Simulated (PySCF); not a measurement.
# CH6BBrClP: core binding energies at several levels of theory, part 3 of 4

PySCF 2.14.0. Atoms count from 0. Earlier steps stand in the parts before.

### Step 6. Core holes by ΔSCF: PBE, X2C

Job settings and geometry (Å):

```
{"job": {"kind": "xps", "xc": "PBE"}, "charge": 0, "multiplicity": 1}
P      1.399897     0.141160     0.339132
B     -0.289191     0.448159    -0.631158
Br    -0.683148     2.388174    -0.214224
C     -1.408686    -0.528607    -0.030897
Cl    -0.782234    -2.226410     0.028426
H      2.385332     1.111384     0.052659
H      2.109231    -1.067414     0.148987
H      1.323714     0.220988     1.749189
H      0.004524     0.283512    -1.798294
H     -2.309155    -0.540809    -0.660707
H     -1.713846    -0.274462     0.994202
```

Level: delta-SCF UKS PBE, pcX-2 on the ionised atom, pcseg-1 elsewhere, spin-free X2C.

Output:

```text
ground state, core basis on atom 0 (P), 163 functions
  cycle   1  E = -3468.02210494  |g| = 3.55e-01
  cycle   2  E = -3467.98278278  |g| = 4.97e-01
  cycle   3  E = -3468.06487862  |g| = 9.99e-02
  cycle   4  E = -3468.06741286  |g| = 3.44e-02
  cycle   5  E = -3468.06773563  |g| = 9.11e-03
  cycle   6  E = -3468.06775887  |g| = 2.25e-03
  cycle   7  E = -3468.06776216  |g| = 4.95e-04
  E(ground) = -3468.07286152 Eh
hole in P 1s of atom 0
  cycle   1  E = -3387.97097407  |g| = 4.79e+00
  cycle   2  E = -3381.19535614  |g| = 3.93e+00
  cycle   3  E = -3373.58976660  |g| = 3.06e+00
  cycle   4  E = -3382.92560475  |g| = 2.46e+00
  cycle   5  E = -3388.63189806  |g| = 9.17e-01
  cycle   6  E = -3388.93174152  |g| = 5.37e-01
  cycle   7  E = -3389.10789950  |g| = 1.21e-01
  cycle   8  E = -3389.11417483  |g| = 6.78e-02
  cycle   9  E = -3389.11650363  |g| = 2.07e-02
  cycle  10  E = -3389.11678891  |g| = 6.55e-03
  cycle  11  E = -3389.11681349  |g| = 2.26e-03
  cycle  12  E = -3389.11681974  |g| = 8.11e-04
  cycle  13  E = -3389.11681901  |g| = 1.68e-04
  E(ion) = -3389.12192354 Eh   <S^2> = 0.7514   hole on atom = 1.000   binding energy = 2148.364 eV
hole in P 2p of atom 0
  cycle   1  E = -3462.61858385  |g| = 1.38e+00
  cycle   2  E = -3456.93895055  |g| = 3.03e+00
  cycle   3  E = -3462.69408120  |g| = 6.42e-01
  cycle   4  E = -3462.95216428  |g| = 2.73e-01
  cycle   5  E = -3462.98788000  |g| = 1.24e-01
  cycle   6  E = -3462.99792703  |g| = 4.26e-02
  cycle   7  E = -3462.99906180  |g| = 1.09e-02
  cycle   8  E = -3462.99911413  |g| = 5.45e-03
  cycle   9  E = -3462.99912953  |g| = 1.20e-03
  cycle  10  E = -3462.99913021  |g| = 2.60e-04
  E(ion) = -3463.00418490 Eh   <S^2> = 0.7516   hole on atom = 1.002   binding energy = 137.926 eV
  2p3/2 = 137.693 eV   2p1/2 = 138.583 eV
ground state, core basis on atom 1 (B), 152 functions
  cycle   1  E = -3467.96667603  |g| = 5.88e-02
  cycle   2  E = -3467.96639472  |g| = 3.67e-02
  cycle   3  E = -3467.96646152  |g| = 3.42e-02
  cycle   4  E = -3467.96681953  |g| = 6.10e-03
  cycle   5  E = -3467.96682862  |g| = 9.37e-04
  cycle   6  E = -3467.96683245  |g| = 1.53e-04
  E(ground) = -3467.97104748 Eh
hole in B 1s of atom 1
  cycle   1  E = -3460.36594742  |g| = 1.20e+00
  cycle   2  E = -3458.50503514  |g| = 2.21e+00
  cycle   3  E = -3460.72836348  |g| = 3.65e-01
  cycle   4  E = -3460.77178738  |g| = 2.51e-01
  cycle   5  E = -3460.80677990  |g| = 7.86e-02
  cycle   6  E = -3460.80985528  |g| = 1.73e-02
  cycle   7  E = -3460.81001566  |g| = 4.44e-03
  cycle   8  E = -3460.81003168  |g| = 1.98e-03
  cycle   9  E = -3460.81003469  |g| = 4.84e-04
  E(ion) = -3460.81419526 Eh   <S^2> = 0.7658   hole on atom = 1.000   binding energy = 194.748 eV
ground state, core basis on atom 3 (C), 152 functions
  cycle   1  E = -3467.97140505  |g| = 7.34e-02
  cycle   2  E = -3467.97122841  |g| = 3.29e-02
  cycle   3  E = -3467.97107649  |g| = 4.11e-02
  cycle   4  E = -3467.97150438  |g| = 4.89e-03
  cycle   5  E = -3467.97150727  |g| = 7.69e-04
  cycle   6  E = -3467.97150965  |g| = 1.72e-04
  E(ground) = -3467.97671813 Eh
hole in C 1s of atom 3
  cycle   1  E = -3456.72651692  |g| = 1.53e+00
  cycle   2  E = -3453.57078453  |g| = 2.66e+00
  cycle   3  E = -3456.90961165  |g| = 7.34e-01
  cycle   4  E = -3457.18334098  |g| = 4.27e-01
  cycle   5  E = -3457.28223908  |g| = 1.54e-01
  cycle   6  E = -3457.29668952  |g| = 3.34e-02
  cycle   7  E = -3457.29729024  |g| = 7.42e-03
  cycle   8  E = -3457.29731720  |g| = 3.06e-03
  cycle   9  E = -3457.29732207  |g| = 9.36e-04
  cycle  10  E = -3457.29732441  |g| = 2.28e-04
  E(ion) = -3457.30258673 Eh   <S^2> = 0.7644   hole on atom = 1.000   binding energy = 290.458 eV
ground state, core basis on atom 4 (Cl), 163 functions
  cycle   1  E = -3468.15883281  |g| = 4.14e-01
  cycle   2  E = -3468.15890406  |g| = 5.39e-02
  cycle   3  E = -3468.15867813  |g| = 5.01e-02
  cycle   4  E = -3468.15907958  |g| = 1.61e-02
  cycle   5  E = -3468.15914723  |g| = 3.96e-03
  cycle   6  E = -3468.15915301  |g| = 5.51e-04
  cycle   7  E = -3468.15915295  |g| = 1.58e-04
  E(ground) = -3468.16408102 Eh
hole in Cl 1s of atom 4
  cycle   1  E = -3363.12581149  |g| = 5.56e+00
  cycle   2  E = -3361.93266178  |g| = 2.70e+00
  cycle   3  E = -3354.19585372  |g| = 3.13e+00
  cycle   4  E = -3364.20905202  |g| = 5.19e-01
  cycle   5  E = -3364.05337104  |g| = 7.62e-01
  cycle   6  E = -3364.38399876  |g| = 6.59e-02
  cycle   7  E = -3364.38678197  |g| = 3.44e-02
  cycle   8  E = -3364.38756275  |g| = 9.22e-03
  cycle   9  E = -3364.38762036  |g| = 2.12e-03
  cycle  10  E = -3364.38762396  |g| = 4.06e-04
  E(ion) = -3364.39253681 Eh   <S^2> = 0.7510   hole on atom = 1.000   binding energy = 2823.768 eV
hole in Cl 2p of atom 4
  cycle   1  E = -3460.14317497  |g| = 1.67e+00
  cycle   2  E = -3458.53948391  |g| = 1.86e+00
  cycle   3  E = -3460.04881855  |g| = 9.10e-01
  cycle   4  E = -3460.58262228  |g| = 2.05e-01
  cycle   5  E = -3460.59581262  |g| = 1.82e-01
  cycle   6  E = -3460.61270362  |g| = 3.43e-02
  cycle   7  E = -3460.61339820  |g| = 1.10e-02
  cycle   8  E = -3460.61347313  |g| = 3.05e-03
  cycle   9  E = -3460.61347837  |g| = 1.12e-03
  cycle  10  E = -3460.61348268  |g| = 2.39e-04
  E(ion) = -3460.61843051 Eh   <S^2> = 0.7521   hole on atom = 1.001   binding energy = 205.328 eV
  2p3/2 = 204.587 eV   2p1/2 = 206.257 eV
```

Wall time 26 s (1 thread of Arm Neoverse V2, shared host); peak memory 0.5 GiB.

Binding energies by hole, beside the orbital energy of the ground state; the difference holds orbital relaxation and, for a density functional, its self-interaction error:

| hole | stands for | environment | ΔSCF (eV; 2p as the shell's mean) | −ε (eV) | ⟨S²⟩ |
| --- | --- | --- | --- | --- | --- |
| P1s on P0 | P0 | phosphorus bonded to B, 3 H | 2148.36 | 2083.4 | 0.751 |
| P2p on P0 | P0 | phosphorus bonded to B, 3 H | 137.99 | 124.8 | 0.752 |
| B1s on B1 | B1 | boron bonded to C, Br, P, H | 194.75 | 177.5 | 0.766 |
| C1s on C3 | C3 | sp3 CH2 bonded to B and Cl | 290.46 | 270.1 | 0.764 |
| Cl1s on Cl4 | Cl4 | chlorine bonded to C | 2823.77 | 2748.2 | 0.751 |
| Cl2p on Cl4 | Cl4 | chlorine bonded to C | 205.14 | 189.9 | 0.752 |

With the spin-orbit splitting: P0 2p3/2 137.69, 2p1/2 138.58 eV; Cl4 2p3/2 204.59, 2p1/2 206.26 eV. The table gives each 2p level as the mean over the whole 2p shell (two parts 2p3/2, one part 2p1/2), which differs a little from the single hole in the log.

### Step 7. Core holes by ΔSCF: HF, X2C

Same as in step 6 but for these lines:

```diff
@@ -1,2 +1,2 @@
-{"job": {"kind": "xps", "xc": "PBE"}, "charge": 0, "multiplicity": 1}
+{"job": {"kind": "xps", "xc": "HF"}, "charge": 0, "multiplicity": 1}
 P      1.399897     0.141160     0.339132
```

Method: delta-SCF UKS HF, pcX-2 on the ionised atom, pcseg-1 elsewhere, spin-free X2C.

Output:

```text
ground state, core basis on atom 0 (P), 163 functions
  cycle   1  E = -3465.16606796  |g| = 4.73e-01
  cycle   2  E = -3465.24278064  |g| = 2.29e-01
  cycle   3  E = -3465.25763047  |g| = 5.70e-02
  cycle   4  E = -3465.25928904  |g| = 1.45e-02
  cycle   5  E = -3465.25937669  |g| = 3.20e-03
  cycle   6  E = -3465.25938376  |g| = 9.79e-04
  cycle   7  E = -3465.25938443  |g| = 2.52e-04
  E(ground) = -3465.25938443 Eh
hole in P 1s of atom 0
  cycle   1  E = -3385.01318517  |g| = 4.68e+00
  cycle   2  E = -3385.98877506  |g| = 1.07e+00
  cycle   3  E = -3386.11543579  |g| = 1.16e-01
  cycle   4  E = -3386.12008522  |g| = 2.70e-02
  cycle   5  E = -3386.12050702  |g| = 6.79e-03
  cycle   6  E = -3386.12056243  |g| = 3.29e-03
  cycle   7  E = -3386.12058178  |g| = 1.80e-03
  cycle   8  E = -3386.12058993  |g| = 9.59e-04
  cycle   9  E = -3386.12059260  |g| = 4.00e-04
  E(ion) = -3386.12059260 Eh   <S^2> = 0.7549   hole on atom = 1.000   binding energy = 2153.476 eV
hole in P 2p of atom 0
  cycle   1  E = -3459.79730213  |g| = 1.35e+00
  cycle   2  E = -3460.11176342  |g| = 4.77e-01
  cycle   3  E = -3460.16163714  |g| = 4.05e-02
  cycle   4  E = -3460.16257894  |g| = 1.64e-02
  cycle   5  E = -3460.16279047  |g| = 6.00e-03
  cycle   6  E = -3460.16284895  |g| = 3.06e-03
  cycle   7  E = -3460.16286760  |g| = 1.61e-03
  cycle   8  E = -3460.16287417  |g| = 7.96e-04
  cycle   9  E = -3460.16287592  |g| = 2.85e-04
  E(ion) = -3460.16287592 Eh   <S^2> = 0.7595   hole on atom = 1.002   binding energy = 138.683 eV
  2p3/2 = 138.418 eV   2p1/2 = 139.270 eV
ground state, core basis on atom 1 (B), 152 functions
  cycle   1  E = -3465.15854118  |g| = 2.69e-02
  cycle   2  E = -3465.15866530  |g| = 5.36e-03
  cycle   3  E = -3465.15867490  |g| = 2.54e-03
  cycle   4  E = -3465.15867721  |g| = 5.24e-04
  cycle   5  E = -3465.15867741  |g| = 1.68e-04
  E(ground) = -3465.15867741 Eh
hole in B 1s of atom 1
  cycle   1  E = -3457.53489676  |g| = 1.17e+00
  cycle   2  E = -3457.76049485  |g| = 6.71e-01
  cycle   3  E = -3457.96065434  |g| = 1.36e-01
  cycle   4  E = -3457.97115586  |g| = 2.44e-02
  cycle   5  E = -3457.97185773  |g| = 1.46e-02
  cycle   6  E = -3457.97230884  |g| = 1.01e-02
  cycle   7  E = -3457.97270088  |g| = 5.42e-03
  cycle   8  E = -3457.97284773  |g| = 2.04e-03
  cycle   9  E = -3457.97286562  |g| = 1.04e-03
  cycle  10  E = -3457.97286992  |g| = 4.65e-04
  E(ion) = -3457.97286992 Eh   <S^2> = 0.8119   hole on atom = 1.000   binding energy = 195.536 eV
ground state, core basis on atom 3 (C), 152 functions
  cycle   1  E = -3465.16454584  |g| = 2.83e-02
  cycle   2  E = -3465.16465061  |g| = 5.18e-03
  cycle   3  E = -3465.16465750  |g| = 2.28e-03
  cycle   4  E = -3465.16465896  |g| = 3.94e-04
  E(ground) = -3465.16465896 Eh
hole in C 1s of atom 3
  cycle   1  E = -3453.88782267  |g| = 1.49e+00
  cycle   2  E = -3454.16034698  |g| = 9.05e-01
  cycle   3  E = -3454.44604542  |g| = 1.44e-01
  cycle   4  E = -3454.45583006  |g| = 2.89e-02
  cycle   5  E = -3454.45671830  |g| = 1.76e-02
  cycle   6  E = -3454.45739556  |g| = 1.20e-02
  cycle   7  E = -3454.45792695  |g| = 6.62e-03
  cycle   8  E = -3454.45814012  |g| = 3.49e-03
  cycle   9  E = -3454.45826170  |g| = 3.63e-03
  cycle  10  E = -3454.45829300  |g| = 4.12e-03
  cycle  11  E = -3454.45820365  |g| = 2.89e-03
  cycle  12  E = -3454.45819158  |g| = 2.10e-03
  cycle  13  E = -3454.45819485  |g| = 9.23e-04
  cycle  14  E = -3454.45819347  |g| = 7.00e-04
  cycle  15  E = -3454.45819362  |g| = 1.28e-04
  E(ion) = -3454.45819362 Eh   <S^2> = 0.8252   hole on atom = 1.000   binding energy = 291.338 eV
ground state, core basis on atom 4 (Cl), 163 functions
  cycle   1  E = -3465.34720517  |g| = 1.16e-01
  cycle   2  E = -3465.34740571  |g| = 1.14e-02
  cycle   3  E = -3465.34741750  |g| = 3.55e-03
  cycle   4  E = -3465.34741997  |g| = 9.99e-04
  cycle   5  E = -3465.34742036  |g| = 3.47e-04
  E(ground) = -3465.34742036 Eh
hole in Cl 1s of atom 4
  cycle   1  E = -3360.15096831  |g| = 5.42e+00
  cycle   2  E = -3361.24789224  |g| = 1.16e+00
  cycle   3  E = -3361.37190667  |g| = 1.15e-01
  cycle   4  E = -3361.37502915  |g| = 2.05e-02
  cycle   5  E = -3361.37522741  |g| = 5.68e-03
  cycle   6  E = -3361.37525794  |g| = 2.35e-03
  cycle   7  E = -3361.37526467  |g| = 8.43e-04
  cycle   8  E = -3361.37526586  |g| = 3.49e-04
  E(ion) = -3361.37526586 Eh   <S^2> = 0.7529   hole on atom = 1.000   binding energy = 2829.226 eV
hole in Cl 2p of atom 4
  cycle   1  E = -3457.33273540  |g| = 1.63e+00
  cycle   2  E = -3457.73510630  |g| = 5.68e-01
  cycle   3  E = -3457.78831213  |g| = 3.35e-02
  cycle   4  E = -3457.78916335  |g| = 1.41e-02
  cycle   5  E = -3457.78935876  |g| = 6.97e-03
  cycle   6  E = -3457.78943341  |g| = 3.22e-03
  cycle   7  E = -3457.78945238  |g| = 1.48e-03
  cycle   8  E = -3457.78945755  |g| = 5.71e-04
  cycle   9  E = -3457.78945835  |g| = 1.73e-04
  E(ion) = -3457.78945835 Eh   <S^2> = 0.7628   hole on atom = 1.001   binding energy = 205.663 eV
  2p3/2 = 205.104 eV   2p1/2 = 206.710 eV
```

It took 45 s on 1 thread of Arm Neoverse V2, shared host; peak memory 0.65 GiB.

The holes in one table. −ε is the ground-state orbital energy:

```
       hole  stands for                  environment  ΔSCF (eV; 2p as the shell's mean)  −ε (eV)   ⟨S²⟩
  P1s on P0          P0  phosphorus bonded to B, 3 H                            2153.48   2183.6  0.755
  P2p on P0          P0  phosphorus bonded to B, 3 H                             138.70    148.7  0.759
  B1s on B1          B1  boron bonded to C, Br, P, H                             195.54    207.5  0.812
  C1s on C3          C3   sp3 CH2 bonded to B and Cl                             291.34    306.8  0.825
Cl1s on Cl4         Cl4         chlorine bonded to C                            2829.23   2862.5  0.753
Cl2p on Cl4         Cl4         chlorine bonded to C                             205.64    218.1  0.763
```

With the spin-orbit splitting: P0 2p3/2 138.42, 2p1/2 139.27 eV; Cl4 2p3/2 205.10, 2p1/2 206.71 eV. The table gives each 2p level as the mean over the whole 2p shell (two parts 2p3/2, one part 2p1/2), which differs a little from the single hole in the log.

### Step 8. Core-electron binding energies: SCAN, X2C

Same as in step 7 but for these lines:

```diff
@@ -1,2 +1,2 @@
-{"job": {"kind": "xps", "xc": "HF"}, "charge": 0, "multiplicity": 1}
+{"job": {"kind": "xps", "basis": "pcX-1"}, "charge": 0, "multiplicity": 1}
 P      1.399897     0.141160     0.339132
```

With the program's defaults for keys left out, this is: delta-SCF UKS SCAN, pcX-1 on the ionised atom, pcseg-1 elsewhere, spin-free X2C.

Output:

```text
ground state, core basis on atom 0 (P), 143 functions
  cycle   1  E = -3468.86633481  |g| = 3.16e-01
  cycle   2  E = -3468.85980493  |g| = 3.52e-01
  cycle   3  E = -3468.90049751  |g| = 7.45e-02
  cycle   4  E = -3468.90193854  |g| = 2.70e-02
  cycle   5  E = -3468.90214448  |g| = 6.99e-03
  cycle   6  E = -3468.90216346  |g| = 1.57e-03
  cycle   7  E = -3468.90216338  |g| = 5.02e-04
  cycle   8  E = -3468.90216362  |g| = 1.91e-04
  E(ground) = -3469.04651761 Eh
hole in P 1s of atom 0
  cycle   1  E = -3388.66576275  |g| = 4.71e+00
  cycle   2  E = -3384.87679092  |g| = 3.00e+00
  cycle   3  E = -3380.10330889  |g| = 2.49e+00
  cycle   4  E = -3389.45643890  |g| = 7.26e-01
  cycle   5  E = -3389.37614640  |g| = 8.52e-01
  cycle   6  E = -3389.80371635  |g| = 5.62e-02
  cycle   7  E = -3389.80464961  |g| = 3.77e-02
  cycle   8  E = -3389.80550097  |g| = 1.06e-02
  cycle   9  E = -3389.80557227  |g| = 3.11e-03
  cycle  10  E = -3389.80558115  |g| = 5.66e-04
  cycle  11  E = -3389.80558121  |g| = 2.55e-04
  E(ion) = -3389.95089849 Eh   <S^2> = 0.7519   hole on atom = 1.000   binding energy = 2152.301 eV
hole in P 2p of atom 0
  cycle   1  E = -3463.40007036  |g| = 1.38e+00
  cycle   2  E = -3460.27348937  |g| = 2.22e+00
  cycle   3  E = -3463.43526254  |g| = 6.66e-01
  cycle   4  E = -3463.77365663  |g| = 1.27e-01
  cycle   5  E = -3463.77624036  |g| = 9.59e-02
  cycle   6  E = -3463.78230168  |g| = 2.61e-02
  cycle   7  E = -3463.78273258  |g| = 7.94e-03
  cycle   8  E = -3463.78276364  |g| = 4.17e-03
  cycle   9  E = -3463.78277486  |g| = 1.18e-03
  cycle  10  E = -3463.78277522  |g| = 5.00e-04
  cycle  11  E = -3463.78277549  |g| = 2.41e-04
  E(ion) = -3463.93685858 Eh   <S^2> = 0.7532   hole on atom = 1.002   binding energy = 139.041 eV
  2p3/2 = 138.812 eV   2p1/2 = 139.699 eV
ground state, core basis on atom 1 (B), 131 functions
  cycle   1  E = -3468.78327883  |g| = 5.35e-02
  cycle   2  E = -3468.78293342  |g| = 5.86e-02
  cycle   3  E = -3468.78405121  |g| = 9.58e-03
  cycle   4  E = -3468.78407291  |g| = 4.05e-03
  cycle   5  E = -3468.78407869  |g| = 9.96e-04
  cycle   6  E = -3468.78408057  |g| = 2.34e-04
  E(ground) = -3468.96001045 Eh
hole in B 1s of atom 1
  cycle   1  E = -3461.16486407  |g| = 1.18e+00
  cycle   2  E = -3459.95379641  |g| = 1.85e+00
  cycle   3  E = -3461.51853476  |g| = 3.59e-01
  cycle   4  E = -3461.57952886  |g| = 1.74e-01
  cycle   5  E = -3461.59634880  |g| = 5.45e-02
  cycle   6  E = -3461.59789326  |g| = 1.31e-02
  cycle   7  E = -3461.59799559  |g| = 7.52e-03
  cycle   8  E = -3461.59805077  |g| = 3.36e-03
  cycle   9  E = -3461.59806273  |g| = 1.71e-03
  cycle  10  E = -3461.59807005  |g| = 5.41e-04
  cycle  11  E = -3461.59806827  |g| = 1.46e-04
  E(ion) = -3461.77205037 Eh   <S^2> = 0.7838   hole on atom = 1.000   binding energy = 195.594 eV
ground state, core basis on atom 3 (C), 131 functions
  cycle   1  E = -3468.78503795  |g| = 2.99e-02
  cycle   2  E = -3468.78481952  |g| = 3.94e-02
  cycle   3  E = -3468.78518752  |g| = 6.30e-03
  cycle   4  E = -3468.78519625  |g| = 3.09e-03
  cycle   5  E = -3468.78520041  |g| = 6.96e-04
  cycle   6  E = -3468.78520176  |g| = 7.15e-05
  E(ground) = -3468.96094036 Eh
hole in C 1s of atom 3
  cycle   1  E = -3457.50677855  |g| = 1.51e+00
  cycle   2  E = -3454.86202109  |g| = 2.38e+00
  cycle   3  E = -3457.72335296  |g| = 7.11e-01
  cycle   4  E = -3458.02435549  |g| = 3.26e-01
  cycle   5  E = -3458.06852390  |g| = 1.40e-01
  cycle   6  E = -3458.07951049  |g| = 1.74e-02
  cycle   7  E = -3458.07970892  |g| = 5.51e-03
  cycle   8  E = -3458.07973775  |g| = 2.32e-03
  cycle   9  E = -3458.07974912  |g| = 1.44e-03
  cycle  10  E = -3458.07975008  |g| = 7.31e-04
  cycle  11  E = -3458.07975319  |g| = 4.18e-04
  E(ion) = -3458.25081458 Eh   <S^2> = 0.7782   hole on atom = 1.000   binding energy = 291.437 eV
ground state, core basis on atom 4 (Cl), 143 functions
  cycle   1  E = -3468.96445283  |g| = 3.16e-01
  cycle   2  E = -3468.96442450  |g| = 4.75e-02
  cycle   3  E = -3468.96406482  |g| = 5.25e-02
  cycle   4  E = -3468.96477344  |g| = 1.23e-02
  cycle   5  E = -3468.96480535  |g| = 3.09e-03
  cycle   6  E = -3468.96480497  |g| = 3.78e-04
  E(ground) = -3469.12667758 Eh
hole in Cl 1s of atom 4
  cycle   1  E = -3363.77575395  |g| = 5.47e+00
  cycle   2  E = -3363.12139243  |g| = 2.37e+00
  cycle   3  E = -3362.00644846  |g| = 2.11e+00
  cycle   4  E = -3364.96009048  |g| = 3.24e-01
  cycle   5  E = -3364.97400838  |g| = 2.81e-01
  cycle   6  E = -3365.01918998  |g| = 5.30e-02
  cycle   7  E = -3365.02091969  |g| = 1.63e-02
  cycle   8  E = -3365.02108958  |g| = 4.37e-03
  cycle   9  E = -3365.02110144  |g| = 1.08e-03
  cycle  10  E = -3365.02110355  |g| = 4.40e-04
  E(ion) = -3365.18988122 Eh   <S^2> = 0.7526   hole on atom = 1.000   binding energy = 2828.264 eV
hole in Cl 2p of atom 4
  cycle   1  E = -3460.90996563  |g| = 1.70e+00
  cycle   2  E = -3459.78355104  |g| = 1.62e+00
  cycle   3  E = -3460.84850896  |g| = 8.79e-01
  cycle   4  E = -3461.34637352  |g| = 1.88e-01
  cycle   5  E = -3461.36423115  |g| = 1.34e-01
  cycle   6  E = -3461.37402472  |g| = 2.34e-02
  cycle   7  E = -3461.37432264  |g| = 1.05e-02
  cycle   8  E = -3461.37438754  |g| = 2.69e-03
  cycle   9  E = -3461.37439189  |g| = 8.59e-04
  cycle  10  E = -3461.37439511  |g| = 2.07e-04
  E(ion) = -3461.54350527 Eh   <S^2> = 0.7519   hole on atom = 1.001   binding energy = 206.349 eV
  2p3/2 = 205.741 eV   2p1/2 = 207.385 eV
```

Run time: 34 s. Hardware: 1 thread of Arm Neoverse V2, shared host; peak memory 0.44 GiB.

Binding energies by hole, beside the orbital energy of the ground state; the difference holds orbital relaxation and, for a density functional, its self-interaction error:

```csv
hole,stands for,environment,ΔSCF (eV; 2p as the shell's mean),−ε (eV),⟨S²⟩
P1s on P0,P0,"phosphorus bonded to B, 3 H",2152.30,2094.8,0.752
P2p on P0,P0,"phosphorus bonded to B, 3 H",139.11,127.9,0.753
B1s on B1,B1,"boron bonded to C, Br, P, H",195.59,180.4,0.784
C1s on C3,C3,sp3 CH2 bonded to B and Cl,291.44,274.5,0.778
Cl1s on Cl4,Cl4,chlorine bonded to C,2828.26,2763.4,0.753
Cl2p on Cl4,Cl4,chlorine bonded to C,206.29,193.1,0.752
```

With the spin-orbit splitting: P0 2p3/2 138.81, 2p1/2 139.70 eV; Cl4 2p3/2 205.74, 2p1/2 207.38 eV. The table gives each 2p level as the mean over the whole 2p shell (two parts 2p3/2, one part 2p1/2), which differs a little from the single hole in the log.

[end of part 3 of 4]
